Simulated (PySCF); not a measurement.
# C6H11FO: a tour of settings, part 2 of 3

PySCF 2.14.0. Atoms count from 0. Earlier steps stand in the parts before.

### 3 Spin-spin couplings: PBE0/pcseg-1

Job settings and geometry (Å):

```
{"job": {"kind": "j", "xc": "PBE0", "basis": "pcseg-1"}, "charge": 0, "multiplicity": 1}
C      2.655897     0.018572     0.652424
O      1.385589     0.579188     0.880642
C      0.456891     0.341312    -0.149097
C     -0.730515     1.299907    -0.000175
C     -1.920692     0.518070    -0.545212
C     -1.675328    -0.895505    -0.019016
C     -0.160119    -1.079314    -0.103100
F      0.176544    -1.772915    -1.252751
H      2.609156    -1.069841     0.539873
H      3.260407     0.265829     1.522413
H      3.116825     0.443777    -0.247210
H      0.940616     0.467164    -1.129947
H     -0.858036     1.505418     1.062866
H     -0.561503     2.240714    -0.519175
H     -2.873934     0.926114    -0.214897
H     -1.899172     0.519294    -1.635953
H     -1.988661    -0.969771     1.021927
H     -2.188228    -1.661468    -0.598372
H      0.244459    -1.667294     0.727301
```

With the program's defaults for keys left out, this is: PBE0/pcseg-1 indirect spin-spin coupling, non-relativistic, gas phase.

Standard output:

```text
coarse grid: 15512 points
cycle   1  E = -409.6251281218  dE =  9.847e-01  |g| = 6.229e-01  |ddm| = 4.116e+00
cycle   2  E = -409.5648144401  dE =  6.031e-02  |g| = 8.666e-01  |ddm| = 1.324e+00
cycle   3  E = -409.7004626491  dE = -1.356e-01  |g| = 7.655e-02  |ddm| = 8.026e-01
cycle   4  E = -409.7013858726  dE = -9.232e-04  |g| = 3.716e-02  |ddm| = 8.980e-02
cycle   5  E = -409.7016999296  dE = -3.141e-04  |g| = 4.902e-03  |ddm| = 3.761e-02
cycle   6  E = -409.7017040104  dE = -4.081e-06  |g| = 2.261e-03  |ddm| = 6.215e-03
final grid: 149152 points
cycle   7  E = -409.7679392943  dE = -4.140e-05  |g| = 1.168e-02  |ddm| = 3.582e-02
cycle   8  E = -409.7679085617  dE =  3.073e-05  |g| = 1.732e-02  |ddm| = 2.321e-02
cycle   9  E = -409.7679676918  dE = -5.913e-05  |g| = 1.139e-03  |ddm| = 1.441e-02
cycle  10  E = -409.7679679807  dE = -2.889e-07  |g| = 2.237e-04  |ddm| = 1.325e-03
cycle  11  E = -409.7679679911  dE = -1.038e-08  |g| = 5.874e-05  |ddm| = 2.585e-04
cycle  12  E = -409.7679679917  dE = -6.251e-10  |g| = 2.515e-05  |ddm| = 6.829e-05
converged SCF energy = -409.7679679917

Indirect spin-spin couplings (Hz)
  i      j    bonds     total        FC       PSO       DSO        SD
  0 C    1 O    1     12.363    13.197    -0.709    -0.124         -
  0 C    2 C    2     -2.220    -1.933    -0.286    -0.001         -
  0 C    3 C    3      4.441     4.482     0.037    -0.078         -
  0 C    4 C    4      0.290     0.316     0.042    -0.068         -
  0 C    6 C    3      0.099     0.092    -0.015     0.023         -
  0 C    7 F    4     -0.703    -0.593     0.006    -0.004    -0.112
  0 C    8 H    1    143.028   142.102     0.085     0.840         -
  0 C    9 H    1    145.141   144.335     0.044     0.762         -
  0 C   10 H    1    143.449   142.552     0.087     0.811         -
  0 C   11 H    3      4.517     4.415    -0.063     0.165         -
  0 C   12 H    4     -0.338    -0.233     0.202    -0.307         -
  0 C   13 H    4     -0.324    -0.231     0.160    -0.252         -
  0 C   14 H    5      0.320     0.413     0.206    -0.299         -
  0 C   18 H    4      0.236     0.171    -0.124     0.189         -
  1 O    2 C    1     14.565    14.832    -0.094    -0.172         -
  1 O    3 C    2    -10.186   -10.247     0.090    -0.029         -
  1 O    4 C    3     -2.728    -2.802     0.047     0.027         -
  1 O    5 C    3     -0.902    -0.915    -0.003     0.017         -
  1 O    6 C    2     -3.103    -3.438     0.369    -0.034         -
  1 O    7 F    3      3.068     1.358     2.046     0.095    -0.431
  1 O    8 H    2     -3.040    -2.458    -0.687     0.104         -
  1 O    9 H    2    -11.376   -10.682    -0.746     0.053         -
  1 O   10 H    2     -2.843    -2.280    -0.673     0.110         -
  1 O   11 H    2     -2.410    -1.891    -0.550     0.031         -
  1 O   12 H    3     -4.013    -3.763    -0.058    -0.192         -
  1 O   13 H    3      0.104     0.132    -0.064     0.036         -
  1 O   14 H    4     -0.422    -0.452    -0.118     0.148         -
  1 O   15 H    4      0.221     0.136    -0.070     0.155         -
  1 O   18 H    3     -1.550    -1.519     0.124    -0.155         -
  2 C    3 C    1     51.169    51.620    -0.756     0.305         -
  2 C    4 C    2      3.790     3.832    -0.122     0.079         -
  2 C    5 C    2      5.477     5.596    -0.191     0.072         -
  2 C    6 C    1     55.004    55.793    -1.150     0.361         -
  2 C    7 F    2     29.025    28.603    -0.613     0.187     0.848
  2 C    8 H    3      1.292     1.321    -0.134     0.105         -
  2 C    9 H    3      9.193     9.434     0.272    -0.513         -
  2 C   10 H    3      2.059     2.063    -0.098     0.094         -
  2 C   11 H    1    152.464   151.412    -0.399     1.451         -
  2 C   12 H    2     -5.074    -5.150    -0.070     0.146         -
  2 C   13 H    2     -1.614    -1.557    -0.124     0.066         -
  2 C   14 H    3      8.276     8.365     0.253    -0.342         -
  2 C   15 H    3      0.386     0.304    -0.053     0.135         -
  2 C   16 H    3      0.312     0.389    -0.023    -0.054         -
  2 C   17 H    3      3.314     3.425     0.195    -0.305         -
  2 C   18 H    2     -0.325    -0.307    -0.159     0.141         -
  3 C    4 C    1     44.184    44.251    -0.309     0.242         -
  3 C    5 C    2     -0.712    -0.587    -0.180     0.056         -
  3 C    6 C    2      5.893     5.975    -0.159     0.078         -
  3 C    7 F    3      4.997     5.650    -0.256    -0.188    -0.209
  3 C    8 H    4     -0.349    -0.263     0.201    -0.287         -
  3 C   10 H    4     -0.257    -0.215     0.132    -0.173         -
  3 C   11 H    2     -2.086    -2.047    -0.090     0.051         -
  3 C   12 H    1    142.941   141.432     0.461     1.048         -
  3 C   13 H    1    144.607   143.111     0.523     0.973         -
  3 C   14 H    2     -1.771    -1.797     0.132    -0.107         -
  3 C   15 H    2     -3.181    -3.189     0.046    -0.038         -
  3 C   16 H    3      1.033     1.025    -0.008     0.016         -
  3 C   17 H    3      7.901     8.022     0.291    -0.412         -
  3 C   18 H    3      1.589     1.677     0.154    -0.242         -
  4 C    5 C    1     42.346    42.293    -0.189     0.242         -
  4 C    6 C    2     -0.466    -0.358    -0.184     0.076         -
  4 C    7 F    3     -1.666    -1.615     0.190    -0.066    -0.177
  4 C   11 H    3      0.307     0.293     0.034    -0.021         -
  4 C   12 H    2     -3.599    -3.613     0.070    -0.056         -
  4 C   13 H    2     -1.147    -1.180     0.152    -0.119         -
  4 C   14 H    1    142.032   140.530     0.597     0.905         -
  4 C   15 H    1    140.156   138.593     0.595     0.968         -
  4 C   16 H    2     -3.033    -3.066     0.098    -0.066         -
  4 C   17 H    2     -2.033    -2.082     0.149    -0.101         -
  4 C   18 H    3      5.968     6.086     0.250    -0.368         -
  5 C    6 C    1     50.218    50.877    -0.964     0.304         -
  5 C    7 F    2     26.271    25.625    -0.601     0.052     1.195
  5 C   11 H    3      0.386     0.465     0.145    -0.224         -
  5 C   12 H    3      0.825     0.786    -0.016     0.054         -
  5 C   13 H    3      7.214     7.344     0.291    -0.421         -
  5 C   14 H    2     -2.253    -2.284     0.137    -0.106         -
  5 C   15 H    2     -2.935    -2.954     0.053    -0.035         -
  5 C   16 H    1    140.556   138.955     0.602     0.999         -
  5 C   17 H    1    144.089   142.613     0.476     0.999         -
  5 C   18 H    2      0.738     0.816    -0.065    -0.013         -
  6 C    7 F    1   -185.101  -234.823    28.617     1.046    20.059
  6 C    8 H    4      0.334     0.259    -0.311     0.385         -
  6 C    9 H    4     -0.303    -0.222     0.141    -0.222         -
  6 C   10 H    4      0.284     0.328     0.053    -0.096         -
  6 C   11 H    2     -2.583    -2.643    -0.146     0.206         -
  6 C   12 H    3      0.001    -0.042     0.013     0.030         -
  6 C   13 H    3      6.819     6.936     0.203    -0.320         -
  6 C   14 H    3      6.477     6.617     0.205    -0.345         -
  6 C   15 H    3      0.536     0.610    -0.143     0.069         -
  6 C   16 H    2      1.364     1.352    -0.121     0.133         -
  6 C   17 H    2     -4.519    -4.560    -0.018     0.059         -
  6 C   18 H    1    162.512   161.819    -0.704     1.398         -
  7 F    8 H    5      2.216     1.748    -0.169     0.864    -0.227
  7 F    9 H    5      0.479     0.742     0.824    -0.988    -0.099
  7 F   10 H    5      0.155     0.145     0.173    -0.047    -0.117
  7 F   11 H    3     17.690    17.655    -0.324     1.178    -0.819
  7 F   12 H    4     -0.889    -0.285     0.825    -1.430     0.002
  7 F   13 H    4     -0.235     0.045     0.901    -1.024    -0.158
  7 F   14 H    4     -0.310     0.073     1.106    -1.373    -0.116
  7 F   16 H    3     27.838    29.276     0.484    -1.610    -0.312
  7 F   17 H    3     18.471    17.784     0.753     0.614    -0.680
  7 F   18 H    2     50.239    46.390     7.881    -0.459    -3.572
  8 H    9 H    2    -10.793   -10.181     1.820    -2.432         -
  8 H   10 H    2     -8.083    -7.579     1.688    -2.193         -
  8 H   11 H    4      0.664     0.580    -0.117     0.200         -
  8 H   12 H    5     -0.415    -0.046     0.728    -1.097         -
  8 H   13 H    5     -0.403     0.008     0.858    -1.270         -
  8 H   14 H    6     -0.366    -0.026     0.722    -1.061         -
  8 H   15 H    6     -0.257    -0.002     0.529    -0.783         -
  8 H   17 H    6     -0.265    -0.018     0.487    -0.735         -
  8 H   18 H    5      0.568    -0.252    -1.732     2.553         -
  9 H   10 H    2    -10.917   -10.271     1.874    -2.520         -
  9 H   11 H    4     -0.929    -0.344     1.114    -1.700         -
  9 H   12 H    5     -0.331    -0.080     0.477    -0.728         -
  9 H   13 H    5     -0.379    -0.047     0.659    -0.991         -
  9 H   15 H    6     -0.342     0.006     0.730    -1.078         -
  9 H   16 H    6     -0.214     0.018     0.454    -0.685         -
  9 H   17 H    6     -0.390    -0.023     0.757    -1.124         -
  9 H   18 H    5     -0.158    -0.019     0.224    -0.363         -
 10 H   11 H    4      0.982     0.273    -1.395     2.103         -
 10 H   12 H    5     -0.451    -0.078     0.740    -1.113         -
 10 H   14 H    6     -0.328    -0.007     0.698    -1.019         -
 10 H   16 H    6     -0.317     0.030     0.730    -1.077         -
 10 H   17 H    6     -0.353    -0.015     0.702    -1.041         -
 10 H   18 H    5     -0.332    -0.078     0.541    -0.795         -
 11 H   12 H    3      6.365     7.179     1.487    -2.301         -
 11 H   13 H    3      5.351     5.059    -0.380     0.672         -
 11 H   14 H    4     -1.158    -0.632     1.101    -1.627         -
 11 H   16 H    4     -1.059    -0.416     1.239    -1.882         -
 11 H   17 H    4      0.864     1.288     0.830    -1.254         -
 11 H   18 H    3      0.503     1.089     1.143    -1.729         -
 12 H   13 H    2    -12.550   -12.231     1.613    -1.932         -
 12 H   14 H    3      4.684     4.614     0.009     0.060         -
 12 H   15 H    3     10.687    11.576     1.687    -2.576         -
 12 H   17 H    4     -1.117    -0.557     1.155    -1.714         -
 13 H   14 H    3      0.079     0.378     0.625    -0.923         -
 13 H   15 H    3      4.060     3.978    -0.011     0.093         -
 13 H   16 H    4     -0.921    -0.353     1.166    -1.734         -
 13 H   17 H    4      1.025     1.578     1.245    -1.799         -
 13 H   18 H    4     -1.062    -0.427     1.276    -1.912         -
 14 H   15 H    2    -12.082   -11.671     1.734    -2.145         -
 14 H   16 H    3      5.028     4.935    -0.013     0.106         -
 14 H   17 H    3      0.042     0.363     0.664    -0.985         -
 14 H   18 H    4      0.392     0.909     1.103    -1.621         -
 15 H   16 H    3      9.850    10.749     1.691    -2.591         -
 15 H   17 H    3      4.856     4.718    -0.101     0.239         -
 15 H   18 H    4     -1.192    -0.526     1.219    -1.885         -
 16 H   17 H    2    -13.640   -13.287     1.675    -2.028         -
 16 H   18 H    3      4.816     4.463    -0.468     0.821         -
 17 H   18 H    3     -0.136     0.237     0.776    -1.150         -
```

Wall time 17 s (1 thread of AMD EPYC 9R45, shared host); peak memory 0.81 GiB.

The basis is not made for couplings: without tight functions at the nuclei these values are rough.

Key values: J(C6,F7) -185.1 Hz, J(C6,H18) 162.5 Hz, J(C2,H11) 152.5 Hz (means over like pairs).

### 4 NMR shieldings: PBE/pcSseg-1

Same as in step 3 but for these lines:

```diff
@@ -1,2 +1,2 @@
-{"job": {"kind": "j", "xc": "PBE0", "basis": "pcseg-1"}, "charge": 0, "multiplicity": 1}
+{"job": {"kind": "nmr", "xc": "PBE", "basis": "pcSseg-1", "pop": false, "grid": 0, "scf": {"max_cycle": 98}}, "charge": 0, "multiplicity": 1}
 C      2.655897     0.018572     0.652424
```

With the program's defaults for keys left out, this is: GIAO PBE/pcSseg-1 NMR shielding, non-relativistic, gas phase.

Standard output:

```text
final grid: 15512 points
cycle   1  E = -409.5441511531  dE =  7.693e-01  |g| = 8.240e-01  |ddm| = 3.779e+00
cycle   2  E = -409.2561136316  dE =  2.880e-01  |g| = 1.479e+00  |ddm| = 2.415e+00
cycle   3  E = -409.6751569365  dE = -4.190e-01  |g| = 1.931e-01  |ddm| = 1.794e+00
cycle   4  E = -409.6815926760  dE = -6.436e-03  |g| = 7.372e-02  |ddm| = 2.071e-01
cycle   5  E = -409.6826601884  dE = -1.068e-03  |g| = 1.280e-02  |ddm| = 6.841e-02
cycle   6  E = -409.6826830517  dE = -2.286e-05  |g| = 7.071e-03  |ddm| = 1.624e-02
cycle   7  E = -409.6826934004  dE = -1.035e-05  |g| = 1.117e-03  |ddm| = 6.256e-03
cycle   8  E = -409.6826935714  dE = -1.711e-07  |g| = 4.938e-04  |ddm| = 1.211e-03
cycle   9  E = -409.6826936211  dE = -4.965e-08  |g| = 7.282e-05  |ddm| = 4.522e-04
cycle  10  E = -409.6826936222  dE = -1.150e-09  |g| = 1.560e-05  |ddm| = 8.675e-05
cycle  11  E = -409.6826936222  dE = -6.935e-12  |g| = 1.472e-05  |ddm| = 3.151e-05
converged SCF energy = -409.6826936222

GIAO shielding tensors (ppm)
atom      isotropic    diamagn.    paramagn.     s11        s22        s33       span
  0 C      120.412     244.572    -124.160     86.170     95.764    179.302     93.133
  1 O      280.186     395.915    -115.730    248.204    266.137    326.216     78.012
  2 C       83.710     247.937    -164.227     61.855     74.267    115.007     53.152
  3 C      144.034     247.885    -103.851    114.273    153.788    164.041     49.769
  4 C      154.423     249.200     -94.777    128.565    164.920    169.784     41.220
  5 C      143.522     249.478    -105.956    119.955    148.425    162.186     42.231
  6 C       76.534     245.785    -169.251     45.294     66.470    117.839     72.545
  7 F      346.380     474.567    -128.187    276.480    355.599    407.063    130.583
  8 H       27.857      29.818      -1.961     24.210     25.968     33.392      9.182
  9 H       27.704      28.062      -0.357     23.820     25.200     34.094     10.274
 10 H       28.113      28.820      -0.707     24.452     25.824     34.061      9.609
 11 H       27.656      32.991      -5.335     26.451     28.116     28.400      1.949
 12 H       30.119      31.273      -1.154     26.010     29.621     34.725      8.715
 13 H       29.321      30.150      -0.829     25.276     27.563     35.123      9.847
 14 H       29.898      28.963       0.935     25.361     27.301     37.032     11.671
 15 H       29.753      30.545      -0.792     26.097     27.591     35.570      9.472
 16 H       29.668      30.605      -0.936     25.792     27.890     35.323      9.531
 17 H       29.543      29.226       0.317     25.692     27.463     35.475      9.783
 18 H       26.329      31.663      -5.334     24.809     26.610     27.567      2.758
```

Run time: 14 s. Hardware: 1 thread of AMD EPYC 9R45, shared host; peak memory 0.76 GiB.

A normal end doesn't make this result sound: grid level 0 is too coarse.

(Continued in part 3 of 3.)
